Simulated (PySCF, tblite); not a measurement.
# C5H11BSSi: geometry, infrared bands and NMR shifts

Aim: predict the infrared bands and NMR shifts of C5H11BSSi (`C=C[Si]1(SBC)CC1`).

Computed with tblite 0.8.0 and PySCF 2.14.0, with density-fitted response routines of our own, on a single molecule in the gas phase. Atoms are numbered from 0 throughout.

## Step 1: The starting structure

19 atoms, charge 0, multiplicity 1; geometry from: force field or distance geometry start.

Bonds of the start (Å): C0–C1 1.33, C1–Si2 1.85, Si2–S3 2.15, S3–B4 1.89, B4–C5 1.58, Si2–C6 1.89, C6–C7 1.47, C7–Si2 1.89, C0–H8 1.08, C0–H9 1.09, C1–H10 1.09, B4–H11 1.18, C5–H12 1.11, C5–H13 1.11, C5–H14 1.12, C6–H15 1.12, C6–H16 1.11, C7–H17 1.12, C7–H18 1.11.

## Step 2: Optimising the geometry with GFN2-xTB

The job: settings as JSON, then the geometry in Å.

```
{"job": {"kind": "relax", "xc": "GFN2-xTB", "basis": "xTB"}, "charge": 0, "multiplicity": 1}
C     -0.333700     2.474500    -0.320600
C     -0.640700     1.398300     0.388800
Si    -1.020800    -0.216900    -0.420400
S      0.401000    -1.051900    -1.793900
B      1.784100    -1.016500    -0.499700
C      2.715400     0.260400    -0.380400
C     -1.404800    -1.488400     0.918200
C     -2.561000    -1.199100     0.060200
H     -0.329700     2.441900    -1.403900
H     -0.106300     3.408900     0.184300
H     -0.628100     1.442600     1.480700
H      1.943700    -1.940900     0.213600
H      3.769900    -0.034100    -0.541600
H      2.429800     1.025500    -1.128000
H      2.616500     0.696400     0.643200
H     -1.499200    -1.078200     1.961000
H     -0.954600    -2.489300     0.757500
H     -2.826100    -2.024200    -0.652600
H     -3.365000    -0.599900     0.547500
```

The run is started by

```console
OMP_NUM_THREADS=1 python probes_run.py task.json out
```

One launch serves the whole session: the jobs run in the order shown.

What it wrote:

```text
step      E/eV     max force
  0    -610.10770    2.160
  1    -610.28599    0.772
  2    -610.37156    0.761
  3    -610.43366    0.622
  4    -610.46651    0.512
  5    -610.49481    0.407
  6    -610.51430    0.402
  7    -610.53385    0.478
  8    -610.54692    0.399
  9    -610.55923    0.253
 10    -610.57236    0.329
 11    -610.58736    0.393
 12    -610.60050    0.355
 13    -610.60782    0.197
 14    -610.61333    0.175
 15    -610.61921    0.208
 16    -610.62415    0.200
 17    -610.62761    0.144
 18    -610.63010    0.130
 19    -610.63290    0.136
 20    -610.63676    0.165
 21    -610.64153    0.169
 22    -610.64662    0.219
 23    -610.65133    0.169
 24    -610.65506    0.190
 25    -610.65799    0.137
 26    -610.66061    0.149
 27    -610.66295    0.149
 28    -610.66496    0.113
 29    -610.66657    0.088
 30    -610.66789    0.081
 31    -610.66918    0.101
 32    -610.67058    0.114
 33    -610.67207    0.096
 34    -610.67359    0.093
 35    -610.67510    0.115
 36    -610.67653    0.107
 37    -610.67767    0.073
 38    -610.67854    0.070
 39    -610.67942    0.079
 40    -610.68055    0.131
 41    -610.68186    0.142
 42    -610.68314    0.096
 43    -610.68432    0.087
 44    -610.68563    0.103
 45    -610.68729    0.120
 46    -610.68914    0.119
 47    -610.69057    0.095
 48    -610.69139    0.069
 49    -610.69190    0.063
 50    -610.69234    0.052
 51    -610.69298    0.053
 52    -610.69345    0.061
 53    -610.69402    0.079
 54    -610.69446    0.066
 55    -610.69481    0.061
 56    -610.69514    0.062
 57    -610.69557    0.061
 58    -610.69614    0.065
 59    -610.69675    0.052
 60    -610.69733    0.052
 61    -610.69804    0.073
 62    -610.69917    0.117
 63    -610.70088    0.140
 64    -610.70286    0.134
 65    -610.70366    0.125
 66    -610.70541    0.070
 67    -610.70612    0.067
 68    -610.70742    0.076
 69    -610.70809    0.067
 70    -610.70906    0.090
 71    -610.71005    0.076
 72    -610.71115    0.089
 73    -610.71195    0.078
 74    -610.71238    0.054
 75    -610.71287    0.062
 76    -610.71331    0.054
 77    -610.71394    0.035
 78    -610.71409    0.037
 79    -610.71456    0.047
 80    -610.71501    0.059
 81    -610.71596    0.092
 82    -610.71728    0.106
 83    -610.71888    0.122
 84    -610.72017    0.156
 85    -610.72094    0.255
 86    -610.72371    0.097
 87    -610.72660    0.083
 88    -610.73508    0.193
 89    -610.73912    0.184
 90    -610.74950    0.334
 91    -610.75671    0.182
 92    -610.76358    0.288
 93    -610.73278    0.677
 94    -610.77228    0.182
 95    -610.77563    0.172
 96    -610.78299    0.291
 97    -610.78928    0.215
 98    -610.79451    0.233
 99    -610.80408    0.216
100    -610.81738    0.279
101    -610.82010    0.402
102    -610.82429    0.555
103    -610.84574    0.397
104    -610.85406    0.194
105    -610.86184    0.161
106    -610.86653    0.377
107    -610.87504    0.219
108    -610.88380    0.191
109    -610.89611    0.328
110    -610.90969    0.491
111    -610.92014    0.557
112    -610.93922    0.520
113    -610.95115    0.367
114    -610.96668    0.221
115    -610.98206    0.290
116    -610.98929    0.408
117    -611.00337    0.229
118    -611.01092    0.262
119    -611.01551    0.156
120    -611.01946    0.144
121    -611.02166    0.159
122    -611.02438    0.140
123    -611.02798    0.128
124    -611.02997    0.147
125    -611.03110    0.172
126    -611.03279    0.086
127    -611.03357    0.058
128    -611.03437    0.070
129    -611.03511    0.077
130    -611.03583    0.059
131    -611.03628    0.048
132    -611.03669    0.070
133    -611.03718    0.065
134    -611.03772    0.062
135    -611.03826    0.054
136    -611.03884    0.067
137    -611.03948    0.057
138    -611.04021    0.062
139    -611.04093    0.063
140    -611.04147    0.048
141    -611.04182    0.043
142    -611.04211    0.040
143    -611.04240    0.045
144    -611.04276    0.063
145    -611.04318    0.064
146    -611.04366    0.046
147    -611.04416    0.040
148    -611.04463    0.048
149    -611.04508    0.056
150    -611.04551    0.046
151    -611.04586    0.042
152    -611.04611    0.029
153    -611.04629    0.036
154    -611.04646    0.032
155    -611.04665    0.034
156    -611.04685    0.034
157    -611.04702    0.028
158    -611.04718    0.028
159    -611.04730    0.025
160    -611.04741    0.022
161    -611.04751    0.022
162    -611.04763    0.027
163    -611.04777    0.029
164    -611.04794    0.028
165    -611.04810    0.026
166    -611.04823    0.028
167    -611.04836    0.032
168    -611.04851    0.039
169    -611.04864    0.028
170    -611.04875    0.021
171    -611.04883    0.021
172    -611.04889    0.017
173    -611.04895    0.016
174    -611.04900    0.011
175    -611.04903    0.011
176    -611.04904    0.011
177    -611.04906    0.009
```

Step by step: (not every step is listed)

| step | energy from step 0 (eV) | largest force (eV/Å) |
| --- | --- | --- |
| 0 | 0.0000 | 2.1598 |
| 1 | -0.1783 | 0.7720 |
| 2 | -0.2639 | 0.7611 |
| 3 | -0.3260 | 0.6215 |
| 4 | -0.3588 | 0.5117 |
| 5 | -0.3871 | 0.4068 |
| 6 | -0.4066 | 0.4019 |
| 7 | -0.4262 | 0.4784 |
| 8 | -0.4392 | 0.3986 |
| 24 | -0.5474 | 0.1902 |
| 40 | -0.5729 | 0.1310 |
| 56 | -0.5874 | 0.0617 |
| 72 | -0.6034 | 0.0893 |
| 88 | -0.6274 | 0.1933 |
| 104 | -0.7464 | 0.1939 |
| 120 | -0.9118 | 0.1438 |
| 136 | -0.9311 | 0.0670 |
| 152 | -0.9384 | 0.0291 |
| 168 | -0.9408 | 0.0385 |
| 172 | -0.9412 | 0.0175 |
| 173 | -0.9412 | 0.0163 |
| 174 | -0.9413 | 0.0108 |
| 175 | -0.9413 | 0.0107 |
| 176 | -0.9413 | 0.0112 |
| 177 | -0.9414 | 0.0091 |

Close pairs (by a distance rule), those that changed most:

| bond | before (Å) | after (Å) | change (Å) |
| --- | --- | --- | --- |
| S3–B4 | 1.895 | 1.771 | -0.123 |
| C6–C7 | 1.469 | 1.540 | +0.072 |
| C6–H15 | 1.125 | 1.080 | -0.045 |
| C7–H17 | 1.122 | 1.080 | -0.043 |
| C7–H18 | 1.115 | 1.079 | -0.035 |
| C6–H16 | 1.109 | 1.081 | -0.028 |
| C5–H14 | 1.117 | 1.089 | -0.027 |
| C1–Si2 | 1.846 | 1.869 | +0.023 |

The final coordinates are the input of the step that follows.

## Step 3: Harmonic vibrations with GFN2-xTB

The job: settings as JSON, then the geometry in Å.

```
{"job": {"kind": "ir", "xc": "GFN2-xTB", "basis": "xTB"}, "charge": 0, "multiplicity": 1}
C     -0.582000     2.616833     0.187004
C     -1.336658     1.604464     0.591795
Si    -1.098900    -0.168499     0.050305
S      0.537653    -0.507029    -1.332066
B      1.988335    -0.149163    -0.380577
C      3.407268    -0.299143    -1.045792
C     -1.649408    -1.616407     1.128154
C     -2.542193    -1.368705    -0.102037
H      0.240846     2.474648    -0.496174
H     -0.751928     3.629568     0.516937
H     -2.153026     1.795322     1.275931
H      1.875231     0.183686     0.738423
H      3.934539    -1.146665    -0.605966
H      3.371114    -0.463031    -2.120585
H      4.033644     0.571928    -0.856387
H     -2.111696    -1.436052     2.087396
H     -1.094506    -2.543999     1.123644
H     -2.534266    -2.142870    -0.854364
H     -3.543853    -1.025634     0.108296
```

What it wrote:

```text
mode    cm-1     km/mol
  1      23.9      1.18
  2      71.0      0.77
  3      77.2      0.74
  4      82.8      0.42
  5      96.4      0.41
  6     116.1      3.35
  7     142.2      6.39
  8     154.8      0.48
  9     189.6      9.14
 10     279.7      2.63
 11     335.2     11.52
 12     452.3     21.02
 13     503.5     27.03
 14     612.4     15.63
 15     669.8      2.62
 16     676.0     27.79
 17     693.3     38.52
 18     705.6     15.14
 19     749.6    105.61
 20     792.9     33.12
 21     836.3    105.20
 22     862.9     79.36
 23     898.2     24.97
 24     909.6     10.80
 25    1005.3      7.05
 26    1006.0     40.83
 27    1012.7     14.34
 28    1024.1     29.12
 29    1051.1      0.98
 30    1077.8     26.71
 31    1118.2    271.10
 32    1154.2      0.01
 33    1260.2      7.00
 34    1389.3     33.97
 35    1413.3      2.42
 36    1425.3      0.94
 37    1444.9      0.29
 38    1483.1      1.54
 39    1488.4      2.86
 40    1646.9      1.28
 41    2608.0     99.69
 42    2991.1     19.97
 43    3013.2     23.03
 44    3035.6     19.76
 45    3043.5     22.91
 46    3061.8     14.41
 47    3073.0     11.24
 48    3075.0     10.30
 49    3081.5     17.03
 50    3093.8     55.11
 51    3102.6     57.68
```

Which atoms move in the most intense modes:

| cm⁻¹ | km/mol | atoms |
| --- | --- | --- |
| 750 | 105.6 | Si2 24 %, H18 15 %, C7 14 %, C6 12 % |
| 836 | 105.2 | H12 29 %, B4 22 %, H14 17 %, C5 16 % |
| 863 | 79.4 | H17 23 %, H16 23 %, H15 20 %, H18 20 % |
| 1006 | 40.8 | H10 21 %, H9 18 %, H8 17 %, B4 11 % |
| 1118 | 271.1 | H11 44 %, B4 39 % |
| 2608 | 99.7 | H11 92 % |
| 3094 | 55.1 | H18 34 %, H17 34 %, H15 14 % |
| 3103 | 57.7 | H9 45 %, H8 43 % |

## Step 4: NMR shieldings: PBE0/pcSseg-1

Same as in step 3 but for these lines:

```diff
@@ -1,2 +1,2 @@
-{"job": {"kind": "ir", "xc": "GFN2-xTB", "basis": "xTB"}, "charge": 0, "multiplicity": 1}
+{"job": {"kind": "nmr", "xc": "PBE0", "basis": "pcSseg-1"}, "charge": 0, "multiplicity": 1}
 C     -0.582000     2.616833     0.187004
```

Method: GIAO PBE0/pcSseg-1 NMR shielding, non-relativistic, gas phase.

What it wrote:

```text
coarse grid: 16584 points
cycle   1  E = -908.9660907464  dE =  7.682e-01  |g| = 5.308e-01  |ddm| = 3.952e+00
cycle   2  E = -908.9367954409  dE =  2.930e-02  |g| = 6.288e-01  |ddm| = 1.071e+00
cycle   3  E = -909.0411902233  dE = -1.044e-01  |g| = 8.193e-02  |ddm| = 6.729e-01
cycle   4  E = -909.0429954837  dE = -1.805e-03  |g| = 2.844e-02  |ddm| = 1.291e-01
cycle   5  E = -909.0432086215  dE = -2.131e-04  |g| = 5.786e-03  |ddm| = 3.034e-02
cycle   6  E = -909.0432178560  dE = -9.235e-06  |g| = 2.095e-03  |ddm| = 1.033e-02
final grid: 150016 points
cycle   7  E = -909.0917533791  dE = -3.575e-05  |g| = 1.068e-02  |ddm| = 3.095e-02
cycle   8  E = -909.0917340112  dE =  1.937e-05  |g| = 1.344e-02  |ddm| = 2.216e-02
cycle   9  E = -909.0917834613  dE = -4.945e-05  |g| = 9.766e-04  |ddm| = 1.399e-02
cycle  10  E = -909.0917837457  dE = -2.844e-07  |g| = 2.392e-04  |ddm| = 1.523e-03
cycle  11  E = -909.0917837598  dE = -1.410e-08  |g| = 7.329e-05  |ddm| = 2.856e-04
cycle  12  E = -909.0917837612  dE = -1.352e-09  |g| = 2.999e-05  |ddm| = 1.150e-04
cycle  13  E = -909.0917837614  dE = -2.190e-10  |g| = 6.956e-06  |ddm| = 3.001e-05
converged SCF energy = -909.0917837614

GIAO shielding tensors (ppm)
atom      isotropic    diamagn.    paramagn.     s11        s22        s33       span
  0 C       37.679     254.615    -216.935    -97.132     39.006    171.164    268.296
  1 C       48.252     262.677    -214.424    -62.303     43.347    163.712    226.015
  2 Si     422.012     883.276    -461.265    304.608    308.886    652.541    347.932
  3 S      526.591    1062.815    -536.224    237.014    602.111    740.649    503.634
  4 B       23.479     197.601    -174.123    -42.318     -8.006    120.760    163.078
  5 C      171.393     251.697     -80.304    148.230    179.465    186.485     38.255
  6 C      180.759     258.184     -77.424    163.510    179.445    199.322     35.812
  7 C      183.219     259.665     -76.446    167.845    182.155    199.657     31.812
  8 H       25.401      33.516      -8.115     21.582     24.057     30.565      8.983
  9 H       24.882      28.386      -3.504     21.510     24.441     28.694      7.184
 10 H       25.658      30.667      -5.008     23.929     24.235     28.812      4.883
 11 H       24.223      33.250      -9.027     18.435     24.526     29.708     11.273
 12 H       30.692      28.851       1.841     27.314     27.841     36.919      9.605
 13 H       30.452      30.423       0.029     26.526     30.629     34.202      7.676
 14 H       30.423      29.046       1.377     27.097     27.752     36.421      9.324
 15 H       30.777      32.261      -1.485     25.880     27.062     39.388     13.508
 16 H       30.724      33.103      -2.378     26.177     27.530     38.466     12.289
 17 H       30.593      32.293      -1.700     25.657     27.461     38.660     13.003
 18 H       30.795      31.360      -0.565     25.795     27.111     39.480     13.685
```

It took 2.1 min on 1 thread of Intel Xeon at 2.50GHz, shared host; peak memory 0.92 GiB.

Shifts follow as δ = σ(reference) − σ, with reference shieldings (ppm) from runs at the same level and on the same kind of geometry: ¹H TMS 31.72, ¹³C TMS 186.9, ²⁹Si TMS 349.2, ¹¹B BF3·OEt2 100.1, ³³S CS2 504. The references are single molecules in the gas phase. Atoms listed in one row are averaged.

| atoms | environment | σ (ppm) | δ (ppm) | δ scaled to CDCl3 |
| --- | --- | --- | --- | --- |
| C0 | terminal =CH2 carbon | 37.7 | 149.2 | 143.7 |
| C1 | alkene CH | 48.3 | 138.7 | 133.4 |
| C5 | methyl carbon bonded to B | 171.4 | 15.5 | 13.2 |
| C6, C7 | three-membered-ring carbon | 182.0 | 4.9 | 2.9 |
| H11 | hydrogen on a boron bonded to C, S | 24.22 | 7.49 | – |
| H9 | hydrogen on a terminal =CH2 carbon | 24.88 | 6.84 | 6.55 |
| H8 | hydrogen on a terminal =CH2 carbon | 25.40 | 6.32 | 6.06 |
| H10 | hydrogen on an alkene CH | 25.66 | 6.06 | 5.82 |
| H12, H13, H14 | hydrogen on a methyl carbon bonded to B | 30.52 | 1.19 | 1.23 |
| H16, H17 | hydrogen on a three-membered-ring carbon | 30.66 | 1.06 | 1.10 |
| H15, H18 | hydrogen on a three-membered-ring carbon | 30.79 | 0.93 | 0.98 |
| Si2 | silicon bonded to 3 C, S, in a 3-membered ring | 422.0 | -72.9 | – |
| S3 | sulfur bonded to B, Si | 527 | -23 | – |
| B4 | boron bonded to C, S, H | 23.5 | 76.6 | – |

The scaled column applies a straight-line fit of computed shieldings to shifts measured in CDCl3, with any fitted terms for Cl, Br or S neighbours (root-mean-square error 0.16 ppm for H, 1.9 ppm for C).

The run also stored atomic charges by several schemes (e):

| atoms | Mulliken | IAO | Hirshfeld | ESP fit |
| --- | --- | --- | --- | --- |
| C0 | -0.13 | -0.27 | -0.08 | -0.27 |
| C1 | -0.48 | -0.42 | -0.13 | -0.33 |
| Si2 | 0.83 | 0.86 | 0.33 | 0.31 |
| S3 | -0.37 | -0.12 | -0.08 | -0.28 |
| B4 | 0.15 | -0.01 | 0.11 | 0.46 |
| C5 | -0.52 | -0.57 | -0.20 | -0.60 |
| C6, C7 | -0.47 | -0.53 | -0.17 | -0.35 |

Mayer bond orders: C0–C1 1.98, C1–Si2 0.91, Si2–S3 0.95, S3–B4 1.25, B4–C5 1.06, Si2–C6 0.94, C6–C7 0.89, C7–Si2 0.95.

Ring of atoms Si2, C6, C7: NICS(0) -23.2, NICS(1) -6.4, NICS(1)zz -12.7 ppm.

In rings of three or four atoms NICS is ruled by the nearby σ bonds, so it says little on aromaticity.

The fields below are evaluated on a grid from the run's orbitals.

Frontier orbitals at PBE0/pcSseg-1, with the share of their density that lies nearest to each atom:

| orbital | energy (eV) | lies on |
| --- | --- | --- |
| HOMO | -6.64 | Si2 23 %; C6, C7 about 20 % each; C0 7 % |
| LUMO | -0.91 | B4 50 %; S3 15 %; H11 13 % |

ELF in a plane through or near 7 of the atoms.

Values, 10 rows by 14 columns:
```
0.00 0.00 0.00 0.00 0.00 0.00 0.00 0.00 0.00 0.00 0.00 0.00 0.00 0.00
0.00 0.00 0.00 0.00 0.00 0.00 0.00 0.40 0.07 0.00 0.00 0.00 0.00 0.00
0.00 0.00 0.00 0.00 0.00 0.00 0.09 0.99 0.86 0.00 0.00 0.00 0.00 0.00
0.00 0.00 0.00 0.00 0.00 0.15 0.97 0.27 0.76 0.90 0.45 0.00 0.00 0.00
0.00 0.01 0.94 0.76 0.11 0.16 0.04 0.32 0.95 0.27 0.00 0.00 0.00 0.00
0.00 0.02 0.69 0.33 0.93 0.40 0.60 0.56 0.60 0.38 0.53 0.58 0.00 0.00
0.00 0.00 0.33 0.82 0.23 0.26 0.65 0.10 0.19 0.82 0.43 0.07 0.00 0.00
0.00 0.00 0.00 0.03 0.00 0.00 0.04 0.00 0.16 0.03 0.02 0.00 0.00 0.00
0.00 0.00 0.00 0.00 0.00 0.00 0.00 0.00 0.00 0.00 0.00 0.00 0.00 0.00
0.00 0.00 0.00 0.00 0.00 0.00 0.00 0.00 0.00 0.00 0.00 0.00 0.00 0.00
```
The map spans 13.5 Å across and 12.6 Å up, centred on the molecule. Atoms in the plane (x, y in Å): C0 (0.3, 2.7), C1 (1.3, 1.8), Si2 (1.1, -0.1), B4 (-2.0, -0.3), C5 (-3.5, -0.7), H9 (0.5, 3.7), H14 (-4.2, 0.2).

log10 of the density (e/Å³) in the same plane.

Ten even steps from ' ' (-4.0) to '@' (1.4):
```
                                                        
                          ......                        
                        ..::----::..                    
                      ::--++++++++--::                  
                    ::--==**####**==--::..              
                  ..--++**##%%##**++++==--..            
                ..::--++**##%%%%####**++==::            
      ..::::::::::----==++****##@@##**++==::            
    ..--==++++======++====++**####**++==--::..          
    ::==++##************++++**##%%**++====--::..        
  ..::==**##%%%%##%%%%##******%%@@******++++==--..      
    ::--++**%%%%##****************######**++==--..      
    ::--++******++++++++++++++++**######**++--::        
    ..::--======------====----==++++++++==--::..        
        ::::::::::::::::::::::--========--::..          
                              ..::::::::..              
                                                        
                                                        
                                                        
                                                        
```
The map spans 13.5 Å across and 12.6 Å up, centred on the molecule. Atoms in the plane (x, y in Å): C0 (0.3, 2.7), C1 (1.3, 1.8), Si2 (1.1, -0.1), B4 (-2.0, -0.3), C5 (-3.5, -0.7), H9 (0.5, 3.7), H14 (-4.2, 0.2).

On the surface of density 0.002 e/bohr³ the electrostatic potential runs from -0.71 V near S3 to 0.93 V near H10.

## Step 5: Summary of results

| quantity | value |
| --- | --- |
| strongest single infrared mode (GFN2-xTB) | 1118 cm⁻¹, 271 km/mol |
| zero-point energy (GFN2-xTB) | 91.7 kcal/mol |
| ¹³C shifts against TMS (PBE0/pcSseg-1, means over atoms taken as alike) | 149.2, 138.7, 15.5, 4.9 ppm |
| ¹H shifts against TMS (PBE0/pcSseg-1, means over atoms taken as alike) | 7.49, 6.84, 6.32, 6.06, 1.19, 1.06, 0.93 ppm |
| ²⁹Si shifts against TMS (PBE0/pcSseg-1) | -72.9 ppm |
| ³³S shifts against CS2 (PBE0/pcSseg-1) | -23 ppm |
| ¹¹B shifts against BF3·OEt2 (PBE0/pcSseg-1) | 76.6 ppm |
| surface potential, least and greatest | -0.71 V and 0.93 V |

**Reading.** The optimisation took 177 steps and gained 0.941 eV; among the bonded pairs, S3–B4 changed most, from 1.895 to 1.771 Å. No mode is imaginary among the 51: a minimum at this level. The strongest single mode, at 1118 cm⁻¹, moves mainly H11 and B4. GFN2-xTB is a fitted tight-binding method: band positions and strengths are rough. Its intensities can rank the bands wrongly. The most deshielded carbon is C0 (terminal =CH2 carbon), at 149.2 ppm: as expected for a trigonal carbon in a double bond. At PBE0/pcSseg-1: Shielding is most anisotropic at S3 (span 504 ppm, paramagnetic term -536 ppm). By nearest atom (PBE0/pcSseg-1), the HOMO sits on Si2 23 %; C6, C7 about 20 % each and the LUMO on B4 50 %; S3 15 %.
